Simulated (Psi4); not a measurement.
# BSiH3Cl2O (SMILES [SiH3]OB(Cl)Cl): a chain of runs, part 2 of 3

Psi4 1.11.

## 3. A structure relaxation at PBE0-D4/def2-TZVP (density fitting) (run 2)

bcl2h3osi.in

```
memory 4400 MB

molecule molecule1 {
  0 1
  Si    -0.234394    -0.296697     1.252630
  O      0.205761     0.610688    -0.119167
  B      0.345973     0.414019    -1.441877
  Cl     0.019065    -1.160997    -2.198639
  Cl     0.871239     1.754817    -2.464429
  H     -1.332994     0.460532     1.933148
  H      0.975864    -0.377447     2.131760
  H     -0.698379    -1.665397     0.851960
  units angstrom
  symmetry c1
}

set scf_type df
set geom_maxiter 50
set max_force_g_convergence 0.0002

e_tot = optimize('pbe0-d4/def2-TZVP')
```

Started as:

```bash
$ psi4 -i bcl2h3osi.in -o bcl2h3osi.out -n 2
```

bcl2h3osi.out:

```text
Psi4 1.11 release

gradient() will perform analytic gradient computation.

   => Loading Basis Set <=

    Name: DEF2-TZVP
    Role: ORBITAL
    Keyword: BASIS

   => PBE0-D4(BJ,EEQ)ATM: Empirical Dispersion <=

        a1 =       0.400856
        a2 =       5.029288
       alp =      16.000000
        s6 =       1.000000
        s8 =       1.200655
        s9 =       1.000000
        ga =       3.000000
        gc =       2.000000
        wf =       6.000000

         ---------------------------------------------------------
                                   SCF
                              RKS Reference
                        2 Threads,   4196 MiB Core
         ---------------------------------------------------------

  ==> Geometry <==

    Molecular point group: c1
    Full point group: C1

    Geometry (in Angstrom), charge = 0, multiplicity = 1:

       Center              X                  Y                   Z               Mass
    ------------   -----------------  -----------------  -----------------  -----------------
         SI          -0.473654689267    -0.493627952375     2.353455593122    27.976926534650
         O           -0.033499689267     0.413757047625     0.981658593122    15.994914619570
         B            0.106712310733     0.217088047625    -0.341051406878    11.009305360000
[... 4 lines of this table left out ...]
         H           -0.937639689267    -1.862327952375     1.952785593122     1.007825032230

  Running in c1 symmetry.

  Rotational constants: A =      0.10934  B =      0.04948  C =      0.03449 [cm^-1]
  Rotational constants: A =   3277.86723  B =   1483.43881  C =   1034.05216 [MHz]
  Nuclear repulsion =  316.215909542030886

  Charge       = 0
  Multiplicity = 1
  Electrons    = 64
  Nalpha       = 32
  Nbeta        = 32

  ==> Algorithm <==

  SCF Algorithm Type is DF.
  DIIS enabled.
  MOM disabled.
  Fractional occupation disabled.
  Guess Type is SAD.
  Energy threshold   = 1.00e-08
  Density threshold  = 1.00e-08
  Integral threshold = 1.00e-12

  ==> Primary Basis <==

  Basis Set: DEF2-TZVP
    Blend: DEF2-TZVP
    Number of shells: 73
    Number of basis functions: 191
    Number of Cartesian functions: 216
    Spherical Harmonics?: true
    Max angular momentum: 3

  ==> DFT Potential <==

   => LibXC <=

    Version 7.1.2

   => Composite Functional: PBE0-D4BJEEQATM <=

    PBE0-d4bjeeqatm Hyb-GGA Exchange-Correlation Functional

    Deriv               =              1
    GGA                 =           TRUE
    Meta                =          FALSE

    Exchange Hybrid     =           TRUE
    MP2 Hybrid          =          FALSE

   => Exchange Functionals <=

    0.7500   Perdew, Burke & Ernzerhof

   => Exact (HF) Exchange <=

    0.2500               HF

   => Correlation Functionals <=

    1.0000   Perdew, Burke & Ernzerhof

   => LibXC Density Thresholds  <==

    XC_HYB_GGA_XC_PBEH:  1.00E-15

   => Molecular Quadrature <=

    Radial Scheme          =       TREUTLER
    Pruning Scheme         =           NONE
    Nuclear Scheme         =       TREUTLER

    Blocking Scheme        =         OCTREE
    BS radius alpha        =              1
    Pruning alpha          =              1
    Radial Points          =             75
    Spherical Points       =            302
    Total Points           =         171711
    Total Blocks           =           1357
    Max Points             =            256
    Max Functions          =            178
    Weights Tolerance      =       1.00E-15

   => Loading Basis Set <=

    Name: (DEF2-TZVP AUX)
    Role: JKFIT
    Keyword: DF_BASIS_SCF

  ==> Integral Setup <==

  DFHelper Memory: AOs need 0.161 GiB; user supplied 2.429 GiB.
  SCF_SUBTYPE=INCORE selected. In-core MEM_DF algorithm will be used.
  Using in-core AOs.

  ==> MemDFJK: Density-Fitted J/K Matrices <==

    J tasked:                   Yes
    K tasked:                   Yes
    wK tasked:                   No
    Memory [MiB]:              2487
    Algorithm:                 Core
    Schwarz Cutoff:           1E-12
    Mask sparsity (%):       6.1950
    Fitting Condition:        1E-10

   => Auxiliary Basis Set <=

  Basis Set: (DEF2-TZVP AUX)
    Blend: DEF2-UNIVERSAL-JKFIT
    Number of shells: 182
    Number of basis functions: 590
    Number of Cartesian functions: 707
    Spherical Harmonics?: true
    Max angular momentum: 4

  Cached 100.0% of DFT collocation blocks in 0.644 [GiB].

  Minimum eigenvalue in the overlap matrix is 2.4199139921E-04.
  Reciprocal condition number of the overlap matrix is 3.8961568716E-05.
    Using symmetric orthogonalization.

  ==> Pre-Iterations <==

  SCF Guess: Superposition of Atomic Densities via on-the-fly atomic UHF (no occupation information).

   -------------------------
    Irrep   Nso     Nmo
   -------------------------
     A        191     191
   -------------------------
    Total     191     191
   -------------------------

  ==> Iterations <==

                           Total Energy        Delta E     RMS |[F,P]|

[... 6 lines left out ...]
   @DF-RKS iter   6: -1311.48419196905206   -8.31788e-05   1.84908e-05 DIIS
[... 38 lines left out ...]
  @DF-RKS Final Energy: -1311.48419780703784
[... 25 lines left out ...]
 Dipole Y            :          2.1660355           -2.4360685           -0.2700330
[... 271 lines left out ...]
   @DF-RKS iter   0: -1311.51823655532144   -1.31152e+03   3.79040e-04
[... 8 lines left out ...]
   @DF-RKS iter   9: -1311.48565643038614   -1.22782e-11   4.48603e-09 DIIS
[... 22 lines left out ...]
    VV10 Nonlocal Energy =                  0.0000000000000000
[... 117 lines left out ...]
	  Convergence Criteria              o    2.00e-04 *             o             o             o
[... 114 lines left out ...]
   @DF-RKS iter   6: -1311.48571607479607   -1.86446e-09   1.01271e-07 DIIS
[... 22 lines left out ...]
    DFT Exchange-Correlation Energy =     -68.6066838542672599
[... 112 lines left out ...]
	Measures of convergence in internal coordinates in au.
[... 119 lines left out ...]
   @DF-RKS iter   4: -1311.48555130692375   -1.30715e-06   2.65853e-06 DIIS
[... 22 lines left out ...]
    Nuclear Repulsion Energy =            319.9655197598733594
[... 22 lines left out ...]
 Dipole Z            :         -9.5886607           10.2438949            0.6552342
[... 203 lines left out ...]
   @DF-RKS iter   1: -1311.48573567558356   -3.32771e-04   2.54916e-05 DIIS
[... 14 lines left out ...]
    Final Occupation by Irrep:
[... 30 lines left out ...]
 Dipole X            :          1.9916097           -2.1576516           -0.1660419
[... 202 lines left out ...]
                           Total Energy        Delta E     RMS |[F,P]|
[... 9 lines left out ...]
  Energy and wave function converged.
[... 22 lines left out ...]
    Total Energy =                      -1311.4857600559503226
[... 186 lines left out ...]
    Weights Tolerance      =       1.00E-15
[... 45 lines left out ...]
   @DF-RKS iter   7: -1311.48576669279851   -6.20730e-11   1.40655e-08 DIIS
[... 22 lines left out ...]
    Empirical Dispersion Energy =          -0.0069726189475774
[... 116 lines left out ...]
	   Step    Total Energy     Delta E     Max Force     RMS Force      Max Disp      RMS Disp
[... 109 lines left out ...]
   @DF-RKS iter   5: -1311.48577160658419   -7.95899e-09   1.56448e-07 DIIS
[... 22 lines left out ...]
    Two-Electron Energy =                 885.3195247811291893
[... 111 lines left out ...]
	                                 ==> Convergence Check <==
[... 114 lines left out ...]
   @DF-RKS iter   3: -1311.48577232534171   -8.24530e-03   8.99149e-05 DIIS
[... 14 lines left out ...]
    Final Occupation by Irrep:
[... 30 lines left out ...]
 Dipole X            :          2.3912358           -2.5780582           -0.1868224
[... 202 lines left out ...]
                           Total Energy        Delta E     RMS |[F,P]|
[... 9 lines left out ...]
   @DF-RKS iter   8: -1311.48596910191782   -4.87080e-09   1.15805e-07 DIIS
[... 22 lines left out ...]
    DFT Exchange-Correlation Energy =     -68.6058342979740559
[... 112 lines left out ...]
	Measures of convergence in internal coordinates in au.
[... 113 lines left out ...]
   @DF-RKS iter   4: -1311.48625366701049   -3.13498e-06   5.19129e-06 DIIS
[... 22 lines left out ...]
    Nuclear Repulsion Energy =            321.3556557487392524
[... 22 lines left out ...]
 Dipole Z            :         -9.1886940            9.8498506            0.6611566
[... 209 lines left out ...]
   @DF-RKS iter   1: -1311.48610759451617   -1.18787e-02   8.20020e-05 DIIS
[... 8 lines left out ...]
  Energy and wave function converged.
[... 22 lines left out ...]
    Total Energy =                      -1311.4863128916067581
[... 186 lines left out ...]
    Weights Tolerance      =       1.00E-15
[... 45 lines left out ...]
   @DF-RKS iter   7: -1311.48629872246624   -9.71227e-09   2.18503e-07 DIIS
[... 22 lines left out ...]
    Two-Electron Energy =                 887.9089588053620901
[... 111 lines left out ...]
	                                 ==> Convergence Check <==
[... 114 lines left out ...]
   @DF-RKS iter   3: -1311.48635020757547   -1.37591e-04   1.70954e-05 DIIS
[... 19 lines left out ...]
  @DF-RKS Final Energy: -1311.48635487234515
[... 25 lines left out ...]
 Dipole Y            :          2.1572350           -2.3789015           -0.2216665
[... 203 lines left out ...]
   @DF-RKS iter   0: -1311.48607156730100   -1.31149e+03   2.61353e-04
[... 8 lines left out ...]
  Energy and wave function converged.
[... 17 lines left out ...]
    Virtual:

      33A     -0.021823    34A     -0.005818    35A      0.041416
      36A      0.055866    37A      0.056930    38A      0.064624
      39A      0.087532    40A      0.127321    41A      0.128528
[... 49 lines of this table left out ...]
     189A     25.154451   190A     25.281436   191A     43.745847

    Final Occupation by Irrep:
              A
    DOCC [    32 ]
    NA   [    32 ]
    NB   [    32 ]

  @DF-RKS Final Energy: -1311.48636791473905

   => Energetics <=

    Nuclear Repulsion Energy =            321.7208796968945421
    One-Electron Energy =               -2451.9306437681507305
    Two-Electron Energy =                 887.3361128602107328
    DFT Exchange-Correlation Energy =     -68.6056609114241382
    Empirical Dispersion Energy =          -0.0070557922694667
    VV10 Nonlocal Energy =                  0.0000000000000000
    Total Energy =                      -1311.4863679147392759

Computation Completed

Properties will be evaluated at   0.000000,   0.000000,   0.000000 [a0]

Properties computed using the SCF density matrix

 Multipole Moments:

 ------------------------------------------------------------------------------------
     Multipole            Electronic (a.u.)      Nuclear  (a.u.)        Total (a.u.)
 ------------------------------------------------------------------------------------

 L = 1.  Multiply by 2.5417464519 to convert [e a0] to [Debye]
 Dipole X            :          2.5820476           -2.7377582           -0.1557106
 Dipole Y            :          2.1597526           -2.3850205           -0.2252679
 Dipole Z            :         -9.2241896            9.8502868            0.6260972
 Magnitude           :                                                    0.6833661

 ------------------------------------------------------------------------------------

	total time  =          6 seconds =       0.10 minutes

         ------------------------------------------------------------
                                   SCF GRAD
         ------------------------------------------------------------

  ==> Geometry <==

    Molecular point group: c1
    Full point group: C1

    Geometry (in Angstrom), charge = 0, multiplicity = 1:

       Center              X                  Y                   Z               Mass
    ------------   -----------------  -----------------  -----------------  -----------------
         SI          -0.638152929410    -0.469486170890     2.234299480003    27.976926534650
         O           -0.415701973614     0.485549164916     0.884470405587    15.994914619570
         B            0.056081578377     0.235543151439    -0.336371252401    11.009305360000
[... 4 lines of this table left out ...]
         H           -1.571517098636    -1.572352871701     1.907609792999     1.007825032230

  Nuclear repulsion =  321.720879696894542

   => Molecular Quadrature <=

    Radial Scheme          =       TREUTLER
    Pruning Scheme         =           NONE
    Nuclear Scheme         =       TREUTLER

    Blocking Scheme        =         OCTREE
    BS radius alpha        =              1
    Pruning alpha          =              1
    Radial Points          =             75
    Spherical Points       =            302
    Total Points           =         171689
    Total Blocks           =           1359
    Max Points             =            256
    Max Functions          =            175
    Weights Tolerance      =       1.00E-15

  -Total Gradient:
     Atom            X                  Y                   Z
    ------   -----------------  -----------------  -----------------
       1        0.000032243436     0.000002536451    -0.000037512680
       2       -0.000043686525     0.000163185218     0.000124214594
       3        0.000097494379    -0.000232739108    -0.000181245689
[... 4 lines of this table left out ...]
       8        0.000004659016     0.000008873011    -0.000032837293

	total time  =          5 seconds =       0.08 minutes

    			-----------------------------------------

    			 OPTKING 3.0: for geometry optimizations

    			        with contributions from

    			-----------------------------------------

	                            ===> Fragment 1 <==

	 Z (Atomic Numbers)          Masses                          Geom
	      14.000000            27.976927         -1.20593426 -0.88720028  4.22221410
	       8.000000            15.994915         -0.78556288  0.91755494  1.67140683
	       5.000000            11.009305          0.10597882  0.44511205 -0.63564954
[... 4 lines of this table left out ...]
	       1.000000             1.007825         -2.96973692 -2.97131630  3.60486006

	 - Coordinate -           - BOHR/RAD -       - ANG/DEG -
	 R(1,2)           =         3.152851           1.668417
	 R(1,6)           =         2.793975           1.478508
	 R(1,7)           =         2.799171           1.481257
[... 18 lines of this table left out ...]
	 D(3,2,1,8)       =        -1.048467         -60.072754

	        --- Internal Coordinate Step in ANG or DEG, aJ/ANG or AJ/DEG ---
	-------------------------------------------------------------------------------
	           Coordinate      Previous         Force          Change          New
	           ----------      --------        ------          ------        ------
	               R(1,2)       1.66842        0.00018       -0.00009       1.66833
	               R(1,6)       1.47851        0.00015        0.00006       1.47857
	               R(1,7)       1.48126        0.00012        0.00006       1.48132
[... 18 lines of this table left out ...]
	           D(3,2,1,8)     -60.07275       -0.00000       -0.50157     -60.57432
	-------------------------------------------------------------------------------

	                                 ==> Convergence Check <==

	Measures of convergence in internal coordinates in au.

	Criteria marked as inactive (o), active & met (*), and active & unmet ( ).

	----------------------------------------------------------------------------------------------
	   Step    Total Energy     Delta E     Max Force     RMS Force      Max Disp      RMS Disp
	----------------------------------------------------------------------------------------------
	  Convergence Criteria              o    2.00e-04 *             o             o             o
	----------------------------------------------------------------------------------------------
	    15   -1311.48636791   -1.30e-05 o    1.70e-04 *    6.48e-05 o    8.79e-03 o    3.33e-03 o  ~
	----------------------------------------------------------------------------------------------

Next Geometry in Ang
	Fragment 1 (Ang)

	   Si  -0.6394842619  -0.4700225929   2.2344008664
	    O  -0.4186675160   0.4831715967   0.8831095306
	    B   0.0565348966   0.2355954115  -0.3367252384
[... 4 lines of this table left out ...]
	    H  -1.5761959789  -1.5712573080   1.9118579954

    Final optimized geometry and variables:
    Molecular point group: c1
    Full point group: C1

    Geometry (in Angstrom), charge = 0, multiplicity = 1:

    SI          -0.638152929410    -0.469486170890     2.234299480003
    O           -0.415701973614     0.485549164916     0.884470405587
    B            0.056081578377     0.235543151439    -0.336371252401
[... 4 lines of this table left out ...]
    H           -1.571517098636    -1.572352871701     1.907609792999

    Psi4 run time: 0:02:50.21

[set-up sections that repeat, and orbital energies of the middle runs, are left out above]
```

Standard output:

```text
Optimizer: Optimization complete!
```

Run time: 2.9 min. Hardware: 2 threads of Intel Xeon Platinum 8259CL at 2.50GHz (Skylake/Cascade Lake), shared host; peak memory 1.3 GiB.

The path in brief:

```
step  energy from the first frame kept (eV)  largest force (eV/Å)
   0                                 0.0000                0.6685
   1                                -0.0397                0.2953
   2                                -0.0413                0.1030
   3                                -0.0368                0.2850
   4                                -0.0423                0.0464
   5                                -0.0425                0.0338
   6                                -0.0427                0.0209
   7                                -0.0428                0.0311
   8                                -0.0464                0.2378
   9                                -0.0482                0.4028
  10                                -0.0560                0.3068
  11                                -0.0576                0.1132
  12                                -0.0572                0.0561
  13                                -0.0587                0.0219
  14                                -0.0591                0.0160
```

After the run. Bond lengths: Si1–O2 1.668 Å, O2–B3 1.332 Å, B3–Cl4 1.764 Å, B3–Cl5 1.750 Å, Si1–H6 1.479 Å, Si1–H7 1.481 Å, Si1–H8 1.481 Å. Angles: Si1–O2–B3 132.9°, O2–B3–Cl4 121.2°, O2–B3–Cl5 120.0°, Cl4–B3–Cl5 118.8°, O2–Si1–H6 105.7°, O2–Si1–H7 109.4°, O2–Si1–H8 109.4°, H6–Si1–H7 110.7°, H6–Si1–H8 110.8°, H7–Si1–H8 110.6°.

(Part 2 of 3 ends here.)
